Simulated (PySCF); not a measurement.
# How the numerical set-up moves the result for TeC, part 2 of 4

PySCF 2.14.0; each run moves one setting of the base script, with the edits that it forces. Earlier steps stand in the parts before.

### 4 Cartesian functions on

Edit 2 changes Cartesian functions: off → on.

Input file input.py:

```python
from pyscf import gto, scf
from pyscf.geomopt.geometric_solver import optimize

mol = gto.M(
    atom='Te 0 0 0; C 0 0 2.131',
    basis='lanl2dz',
    ecp={'Te': 'lanl2dz'},
    charge=0,
    spin=0,
    cart=True,
    verbose=4,
)
mf = scf.RHF(mol)
mf.kernel()
mol_eq = optimize(mf, maxsteps=30)
print('optimised geometry (angstrom)')
print(mol_eq.tostring('raw'))
print('orbital energies (hartree):', mf.mo_energy[..., max(0, mol.nelec[1]-3):mol.nelec[0]+3].round(4))
```

Launch:

```sh
OMP_NUM_THREADS=1 python input.py
```

The program printed:

```text
[... 4 set-up lines left out, the same as in an earlier log ...]
[INPUT] num. electrons = 12
[... 4 set-up lines left out, the same as in an earlier log ...]
[INPUT] Cartesian GTO integrals (6d 10f)
[... 4 set-up lines left out, the same as in an earlier log ...]
nuclear repulsion = 8.93964316899109
number of shells = 9
number of NR pGTOs = 37
number of NR cGTOs = 17
basis = lanl2dz
ecp = {'Te': 'lanl2dz'}
[... 17 set-up lines left out, the same as in an earlier log ...]
init E= -41.2570206057701
  HOMO = -0.117023704081591  LUMO = 0.0147207555941508  gap/eV = 3.58495
cycle= 1 E= -45.4619886615243  delta_E= -4.2  |g|= 0.411  |ddm|= 3.16
  HOMO = -0.366464685353675  LUMO = 0.0206031322721783  gap/eV = 10.53265
cycle= 2 E= -45.4481847596132  delta_E= 0.0138  |g|= 0.455  |ddm|= 0.818
  HOMO = -0.361868017310544  LUMO = -0.0338456174082625  gap/eV = 8.92594
cycle= 3 E= -45.5313639921295  delta_E= -0.0832  |g|= 0.0656  |ddm|= 0.566
  HOMO = -0.351817707185751  LUMO = -0.00815915625300634  gap/eV = 9.35143
cycle= 4 E= -45.5361470173726  delta_E= -0.00478  |g|= 0.0401  |ddm|= 0.131
  HOMO = -0.354653729831415  LUMO = -0.007473565737004  gap/eV = 9.44725
cycle= 5 E= -45.5392380271075  delta_E= -0.00309  |g|= 0.0177  |ddm|= 0.18
  HOMO = -0.351689605668308  LUMO = -0.00554129879659468  gap/eV = 9.41918
cycle= 6 E= -45.5399068081585  delta_E= -0.000669  |g|= 0.00324  |ddm|= 0.12
  HOMO = -0.351864170582843  LUMO = -0.00552399928963353  gap/eV = 9.42440
cycle= 7 E= -45.5399140585732  delta_E= -7.25e-06  |g|= 0.000556  |ddm|= 0.00855
  HOMO = -0.351910109266332  LUMO = -0.00546281816490456  gap/eV = 9.42731
cycle= 8 E= -45.5399143867263  delta_E= -3.28e-07  |g|= 7.34e-05  |ddm|= 0.0032
  HOMO = -0.351899306485341  LUMO = -0.00548839582534229  gap/eV = 9.42632
cycle= 9 E= -45.5399143942051  delta_E= -7.48e-09  |g|= 2.35e-05  |ddm|= 0.000433
  HOMO = -0.35189975169672  LUMO = -0.00548814779860369  gap/eV = 9.42634
cycle= 10 E= -45.5399143945285  delta_E= -3.23e-10  |g|= 1.63e-06  |ddm|= 8.69e-05
  HOMO = -0.351899368429396  LUMO = -0.00548765125152538  gap/eV = 9.42634
Extra cycle  E= -45.5399143945299  delta_E= -1.46e-12  |g|= 1.39e-06  |ddm|= 4.57e-06
converged SCF energy = -45.5399143945299
Create scanner for <class 'pyscf.grad.rhf.Gradients'>
Create scanner for <class 'pyscf.scf.hf.RHF'>
input.py

Current date and time:

#|     Arguments passed to driver run_optimizer():      |#
logIni                    <dir>
maxiter                   30
----------------------------------------------------------
Custom engine selected.
Bonds will be generated from interatomic distances less than 1.20 times sum of covalent radii
6 internal coordinates being used (instead of 6 Cartesians)
Internal coordinate system (atoms numbered from 1):
Distance 1-2
Translation-X 1-2
Translation-Y 1-2
Translation-Z 1-2
Rotation-A 1-2
Rotation-B 1-2
Rotation-C 1-2
> ===== Optimization Info: ====
> Job type: Energy minimization
> Maximum number of optimization cycles: 30
> Initial / maximum trust radius (Angstrom): 0.100 / 0.300
> Convergence Criteria:
> Will converge when all 5 criteria are reached:
>  |Delta-E| < 1.00e-06
>  RMS-Grad  < 3.00e-04
>  Max-Grad  < 4.50e-04
>  RMS-Disp  < 1.20e-03
>  Max-Disp  < 1.80e-03
> === End Optimization Info ===

Geometry optimization cycle 1
Cartesian coordinates (Angstrom)
 Atom        New coordinates             dX        dY        dZ
  Te   0.000000   0.000000   0.000000    0.000000  0.000000  0.000000
   C   0.000000   0.000000   2.131000    0.000000  0.000000  0.000000

WARN: Mole.unit (angstrom) is changed to Bohr

New geometry
   1 Te     0.000000000000   0.000000000000   0.000000000000 AA    0.000000000000   0.000000000000   0.000000000000 Bohr
   2 C      0.000000000000   0.000000000000   2.131000000000 AA    0.000000000000   0.000000000000   4.027006371448 Bohr

******** <class 'pyscf.scf.hf.RHF_Scanner'> ********
method = RHF_Scanner
initial guess = minao
damping factor = 0
level_shift factor = 0
DIIS = <class 'pyscf.scf.diis.CDIIS'>
diis_start_cycle = 1
diis_space = 8
diis_damp = 0
SCF conv_tol = 1e-09
SCF conv_tol_grad = None
SCF max_cycles = 50
direct_scf = True
direct_scf_tol = 1e-13
Set gradient conv threshold to 3.16228e-05
init E= -45.5399143945299
  HOMO = -0.351899298218157  LUMO = -0.00548813004010555  gap/eV = 9.42633
cycle= 1 E= -45.5399143945299  delta_E=    0  |g|= 1.77e-06  |ddm|= 3.09e-06
  HOMO = -0.351899368248612  LUMO = -0.00548755345031678  gap/eV = 9.42635
Extra cycle  E= -45.5399143945294  delta_E= 5.83e-13  |g|= 2.16e-06  |ddm|= 4.22e-06
converged SCF energy = -45.5399143945294

******** <class 'pyscf.grad.rhf.Gradients_Scanner'> for <class 'pyscf.scf.hf.RHF_Scanner'> ********
unit = Eh/Bohr
--------------- RHF_Scanner gradients ---------------
         x                y                z
0 Te     0.0000000000    -0.0000000000    -0.0817650921
1 C    -0.0000000000     0.0000000000     0.0817650921
----------------------------------------------
cycle 1: E = -45.5399143945  dE = -45.5399  norm(grad) = 0.115633
Step    0 : Gradient = 8.177e-02/8.177e-02 (rms/max) Energy = -45.5399143945
Hessian Eigenvalues: 5.00000e-02 5.00000e-02 5.00000e-02 ... 5.00000e-02 5.00000e-02 1.10312e-01

Geometry optimization cycle 2
Cartesian coordinates (Angstrom)
 Atom        New coordinates             dX        dY        dZ
  Te  -0.000000   0.000000   0.100000   -0.000000  0.000000  0.100000
   C   0.000000  -0.000000   2.031000    0.000000 -0.000000 -0.100000
New geometry
   1 Te    -0.000000000000   0.000000000000   0.100000000003 AA   -0.000000000000   0.000000000000   0.188972612463 Bohr
   2 C      0.000000000000  -0.000000000000   2.030999999997 AA    0.000000000000  -0.000000000000   3.838033758986 Bohr

******** <class 'pyscf.scf.hf.RHF_Scanner'> ********
method = RHF_Scanner
initial guess = minao
damping factor = 0
level_shift factor = 0
DIIS = <class 'pyscf.scf.diis.CDIIS'>
diis_start_cycle = 1
diis_space = 8
diis_damp = 0
SCF conv_tol = 1e-09
SCF conv_tol_grad = None
SCF max_cycles = 50
direct_scf = True
direct_scf_tol = 1e-13
Set gradient conv threshold to 3.16228e-05
init E= -45.6434763233015
  HOMO = -0.345158295880535  LUMO = 0.0380969080110693  gap/eV = 10.42891
cycle= 1 E= -45.5581489907632  delta_E= 0.0853  |g|= 0.0659  |ddm|= 0.207
  HOMO = -0.37586797975039  LUMO = 0.0218083705426964  gap/eV = 10.82132
cycle= 2 E= -45.5585162526416  delta_E= -0.000367  |g|= 0.0551  |ddm|= 0.154
  HOMO = -0.373848202575341  LUMO = 0.0133615373201711  gap/eV = 10.53651
cycle= 3 E= -45.5597467628831  delta_E= -0.00123  |g|= 0.0132  |ddm|= 0.0667
  HOMO = -0.371928936922706  LUMO = 0.0163001994315744  gap/eV = 10.56425
cycle= 4 E= -45.5598144154278  delta_E= -6.77e-05  |g|= 0.00356  |ddm|= 0.0203
  HOMO = -0.372417015505339  LUMO = 0.0161554752689326  gap/eV = 10.57360
cycle= 5 E= -45.5598267837976  delta_E= -1.24e-05  |g|= 0.000988  |ddm|= 0.0123
  HOMO = -0.372428631524882  LUMO = 0.0161095482358733  gap/eV = 10.57266
cycle= 6 E= -45.5598286455919  delta_E= -1.86e-06  |g|= 0.000132  |ddm|= 0.00574
  HOMO = -0.372431378412161  LUMO = 0.016107049274998  gap/eV = 10.57267
cycle= 7 E= -45.5598286735796  delta_E= -2.8e-08  |g|= 1.64e-05  |ddm|= 0.000751
  HOMO = -0.372429931321251  LUMO = 0.0161057092846445  gap/eV = 10.57259
cycle= 8 E= -45.559828673791  delta_E= -2.11e-10  |g|= 1.09e-06  |ddm|= 6.37e-05
  HOMO = -0.372430017394393  LUMO = 0.0161054064609646  gap/eV = 10.57259
Extra cycle  E= -45.5598286737913  delta_E= -3.27e-13  |g|= 8.34e-07  |ddm|= 1.84e-06
converged SCF energy = -45.5598286737913

******** <class 'pyscf.grad.rhf.Gradients_Scanner'> for <class 'pyscf.scf.hf.RHF_Scanner'> ********
unit = Eh/Bohr
--------------- RHF_Scanner gradients ---------------
         x                y                z
0 Te    -0.0000000000    -0.0000000000    -0.0114329952
1 C     0.0000000000     0.0000000000     0.0114329952
----------------------------------------------
cycle 2: E = -45.5598286738  dE = -0.0199143  norm(grad) = 0.0161687
Step    1 : Displace = 1.000e-01/1.000e-01 (rms/max) Trust = 1.000e-01 (=) Grad = 1.143e-02/1.143e-02 (rms/max) E (change) = -45.5598286738 (-1.991e-02) Quality = 0.865
Hessian Eigenvalues: 5.00000e-02 5.00000e-02 5.00000e-02 ... 5.00000e-02 5.00000e-02 1.86091e-01

Geometry optimization cycle 3
Cartesian coordinates (Angstrom)
 Atom        New coordinates             dX        dY        dZ
  Te   0.000000   0.000000   0.116256    0.000000  0.000000  0.016256
   C  -0.000000  -0.000000   2.014744   -0.000000 -0.000000 -0.016256
New geometry
   1 Te     0.000000000000   0.000000000000   0.116255729188 AA    0.000000000000   0.000000000000   0.219691488577 Bohr
   2 C     -0.000000000000  -0.000000000000   2.014744270812 AA   -0.000000000000  -0.000000000000   3.807314882871 Bohr

******** <class 'pyscf.scf.hf.RHF_Scanner'> ********
method = RHF_Scanner
initial guess = minao
damping factor = 0
level_shift factor = 0
DIIS = <class 'pyscf.scf.diis.CDIIS'>
diis_start_cycle = 1
diis_space = 8
diis_damp = 0
SCF conv_tol = 1e-09
SCF conv_tol_grad = None
SCF max_cycles = 50
direct_scf = True
direct_scf_tol = 1e-13
Set gradient conv threshold to 3.16228e-05
init E= -45.5753605578036
  HOMO = -0.371643323083616  LUMO = 0.0235344490029031  gap/eV = 10.75333
cycle= 1 E= -45.5598830821669  delta_E= 0.0155  |g|= 0.0132  |ddm|= 0.038
  HOMO = -0.376688033948807  LUMO = 0.021284635058764  gap/eV = 10.82939
cycle= 2 E= -45.5598864363108  delta_E= -3.35e-06  |g|= 0.0124  |ddm|= 0.0309
  HOMO = -0.376447422533995  LUMO = 0.0195558901074937  gap/eV = 10.77580
cycle= 3 E= -45.5599453318892  delta_E= -5.89e-05  |g|= 0.00183  |ddm|= 0.014
  HOMO = -0.376073109008803  LUMO = 0.0200503224074079  gap/eV = 10.77907
cycle= 4 E= -45.559946492353  delta_E= -1.16e-06  |g|= 0.000409  |ddm|= 0.00279
  HOMO = -0.376136479960211  LUMO = 0.0200313747856098  gap/eV = 10.78028
cycle= 5 E= -45.5599465979036  delta_E= -1.06e-07  |g|= 0.000104  |ddm|= 0.00111
  HOMO = -0.3761408321833  LUMO = 0.0200290817999346  gap/eV = 10.78033
cycle= 6 E= -45.5599466146066  delta_E= -1.67e-08  |g|= 2.45e-05  |ddm|= 0.000482
  HOMO = -0.376141479980398  LUMO = 0.0200283650951144  gap/eV = 10.78033
cycle= 7 E= -45.5599466155801  delta_E= -9.74e-10  |g|= 2.51e-06  |ddm|= 0.000141
  HOMO = -0.376141365624222  LUMO = 0.0200281423726575  gap/eV = 10.78032
Extra cycle  E= -45.5599466155856  delta_E= -5.51e-12  |g|= 1.28e-06  |ddm|= 7.72e-06
converged SCF energy = -45.5599466155856

******** <class 'pyscf.grad.rhf.Gradients_Scanner'> for <class 'pyscf.scf.hf.RHF_Scanner'> ********
unit = Eh/Bohr
--------------- RHF_Scanner gradients ---------------
         x                y                z
0 Te    -0.0000000000    -0.0000000000     0.0080707194
1 C     0.0000000000     0.0000000000    -0.0080707194
----------------------------------------------
cycle 3: E = -45.5599466156  dE = -0.000117942  norm(grad) = 0.0114137
Step    2 : Displace = 1.626e-02/1.626e-02 (rms/max) Trust = 1.414e-01 (+) Grad = 8.071e-03/8.071e-03 (rms/max) E (change) = -45.5599466156 (-1.179e-04) Quality = 0.336
Hessian Eigenvalues: 5.00000e-02 5.00000e-02 5.00000e-02 ... 5.00000e-02 5.00000e-02 3.17455e-01

Geometry optimization cycle 4
Cartesian coordinates (Angstrom)
 Atom        New coordinates             dX        dY        dZ
  Te   0.000000   0.000000   0.109529    0.000000  0.000000 -0.006727
   C  -0.000000  -0.000000   2.021471   -0.000000 -0.000000  0.006727
New geometry
   1 Te     0.000000000000   0.000000000000   0.109529039835 AA    0.000000000000   0.000000000000   0.206979887974 Bohr
   2 C     -0.000000000000  -0.000000000000   2.021470960165 AA   -0.000000000000  -0.000000000000   3.820026483474 Bohr

******** <class 'pyscf.scf.hf.RHF_Scanner'> ********
method = RHF_Scanner
initial guess = minao
damping factor = 0
level_shift factor = 0
DIIS = <class 'pyscf.scf.diis.CDIIS'>
diis_start_cycle = 1
diis_space = 8
diis_damp = 0
SCF conv_tol = 1e-09
SCF conv_tol_grad = None
SCF max_cycles = 50
direct_scf = True
direct_scf_tol = 1e-13
Set gradient conv threshold to 3.16228e-05
init E= -45.5535972394891
  HOMO = -0.376475154247914  LUMO = 0.0169399038880077  gap/eV = 10.70537
cycle= 1 E= -45.5600321394163  delta_E= -0.00643  |g|= 0.00561  |ddm|= 0.0159
  HOMO = -0.374358955736483  LUMO = 0.0178402490952646  gap/eV = 10.67228
cycle= 2 E= -45.5600321732572  delta_E= -3.38e-08  |g|= 0.00543  |ddm|= 0.0131
  HOMO = -0.374461765357933  LUMO = 0.018590095457324  gap/eV = 10.69549
cycle= 3 E= -45.5600434874061  delta_E= -1.13e-05  |g|= 0.000752  |ddm|= 0.00607
  HOMO = -0.374620683121577  LUMO = 0.0183843706446334  gap/eV = 10.69421
cycle= 4 E= -45.5600436833691  delta_E= -1.96e-07  |g|= 0.00017  |ddm|= 0.00115
  HOMO = -0.374594140476609  LUMO = 0.0183926809247816  gap/eV = 10.69372
cycle= 5 E= -45.5600437015093  delta_E= -1.81e-08  |g|= 4.37e-05  |ddm|= 0.000455
  HOMO = -0.374592214700431  LUMO = 0.0183936893699822  gap/eV = 10.69369
cycle= 6 E= -45.5600437045052  delta_E= -3e-09  |g|= 1.05e-05  |ddm|= 0.000203
  HOMO = -0.374591943702806  LUMO = 0.0183940716330309  gap/eV = 10.69369
cycle= 7 E= -45.5600437046889  delta_E= -1.84e-10  |g|= 1.06e-06  |ddm|= 6.12e-05
  HOMO = -0.374591989651264  LUMO = 0.0183941594106777  gap/eV = 10.69370
Extra cycle  E= -45.5600437046899  delta_E= -9.66e-13  |g|= 5.41e-07  |ddm|= 3.3e-06
converged SCF energy = -45.5600437046899

******** <class 'pyscf.grad.rhf.Gradients_Scanner'> for <class 'pyscf.scf.hf.RHF_Scanner'> ********
unit = Eh/Bohr
--------------- RHF_Scanner gradients ---------------
         x                y                z
0 Te     0.0000000000    -0.0000000000    -0.0003483709
1 C    -0.0000000000     0.0000000000     0.0003483709
----------------------------------------------
cycle 4: E = -45.5600437047  dE = -9.70891e-05  norm(grad) = 0.000492671
Step    3 : Displace = 6.727e-03/6.727e-03 (rms/max) Trust = 1.414e-01 (=) Grad = 3.484e-04/3.484e-04 (rms/max) E (change) = -45.5600437047 (-9.709e-05) Quality = 0.946
Hessian Eigenvalues: 5.00000e-02 5.00000e-02 5.00000e-02 ... 5.00000e-02 5.00000e-02 3.31158e-01

Geometry optimization cycle 5
Cartesian coordinates (Angstrom)
 Atom        New coordinates             dX        dY        dZ
  Te  -0.000000   0.000000   0.109807   -0.000000  0.000000  0.000278
   C   0.000000  -0.000000   2.021193    0.000000 -0.000000 -0.000278
New geometry
   1 Te    -0.000000000000   0.000000000000   0.109807381413 AA   -0.000000000000   0.000000000000   0.207505877325 Bohr
   2 C      0.000000000000  -0.000000000000   2.021192618587 AA    0.000000000000  -0.000000000000   3.819500494122 Bohr

******** <class 'pyscf.scf.hf.RHF_Scanner'> ********
method = RHF_Scanner
initial guess = minao
damping factor = 0
level_shift factor = 0
DIIS = <class 'pyscf.scf.diis.CDIIS'>
diis_start_cycle = 1
diis_space = 8
diis_damp = 0
SCF conv_tol = 1e-09
SCF conv_tol_grad = None
SCF max_cycles = 50
direct_scf = True
direct_scf_tol = 1e-13
Set gradient conv threshold to 3.16228e-05
init E= -45.5603090184119
  HOMO = -0.374577921861022  LUMO = 0.018521754859614  gap/eV = 10.69679
cycle= 1 E= -45.5600438739377  delta_E= 0.000265  |g|= 0.000229  |ddm|= 0.000654
  HOMO = -0.374665370806574  LUMO = 0.0184839356569027  gap/eV = 10.69814
cycle= 2 E= -45.5600438742374  delta_E= -3e-10  |g|= 0.00022  |ddm|= 0.000536
  HOMO = -0.374661050191031  LUMO = 0.0184533750510336  gap/eV = 10.69719
cycle= 3 E= -45.5600438928923  delta_E= -1.87e-08  |g|= 3.13e-05  |ddm|= 0.000247
  HOMO = -0.374654541202375  LUMO = 0.0184618811552566  gap/eV = 10.69724
cycle= 4 E= -45.5600438932308  delta_E= -3.39e-10  |g|= 7.04e-06  |ddm|= 4.75e-05
  HOMO = -0.374655475786197  LUMO = 0.0184623873160982  gap/eV = 10.69728
Extra cycle  E= -45.5600438932488  delta_E= -1.79e-11  |g|= 4.73e-06  |ddm|= 1.75e-05
converged SCF energy = -45.5600438932488

******** <class 'pyscf.grad.rhf.Gradients_Scanner'> for <class 'pyscf.scf.hf.RHF_Scanner'> ********
unit = Eh/Bohr
--------------- RHF_Scanner gradients ---------------
         x                y                z
0 Te    -0.0000000000     0.0000000000    -0.0000090919
1 C     0.0000000000    -0.0000000000     0.0000090919
----------------------------------------------
cycle 5: E = -45.5600438932  dE = -1.88559e-07  norm(grad) = 1.28579e-05
Step    4 : Displace = 2.783e-04/2.783e-04 (rms/max) Trust = 2.000e-01 (+) Grad = 9.092e-06/9.092e-06 (rms/max) E (change) = -45.5600438932 (-1.886e-07) Quality = 1.029
Hessian Eigenvalues: 5.00000e-02 5.00000e-02 5.00000e-02 ... 5.00000e-02 5.00000e-02 3.31158e-01
Converged! =D

    #| If this code has benefited your research, please support us by citing: |#
    #| Wang, L.-P.; Song, C.C. (2016) "Geometry optimization made simple with |#
    #| translation and rotation coordinates", J. Chem, Phys. 144, 214108.     |#
    #|                                     |#
optimised geometry (angstrom)
Te         -0.00000000        0.00000000        0.10980738
C           0.00000000       -0.00000000        2.02119262
orbital energies (hartree): [-0.4191 -0.3519 -0.3519 -0.0055 -0.0055  0.0925]
```

Wall time 3.3 s (1 thread of Intel Xeon 6975P-C, shared host).

Outcome: at the starting geometry E(SCF) = -45.539914 Eh (no change), 10 cycles, optimised bond 1.911 Å in 5 steps; the optimisation lowers the energy by 0.548 eV.

Step by step:

| step | energy from step 1 (hartree) |
| --- | --- |
| 1 | 0.000000 |
| 2 | -0.019914 |
| 3 | -0.020032 |
| 4 | -0.020129 |
| 5 | -0.020129 |

The bond:

| bond | before (Å) | after (Å) | change (Å) |
| --- | --- | --- | --- |
| Te1–C2 | 2.131 | 1.911 | -0.220 |

[end of part 2 of 4]
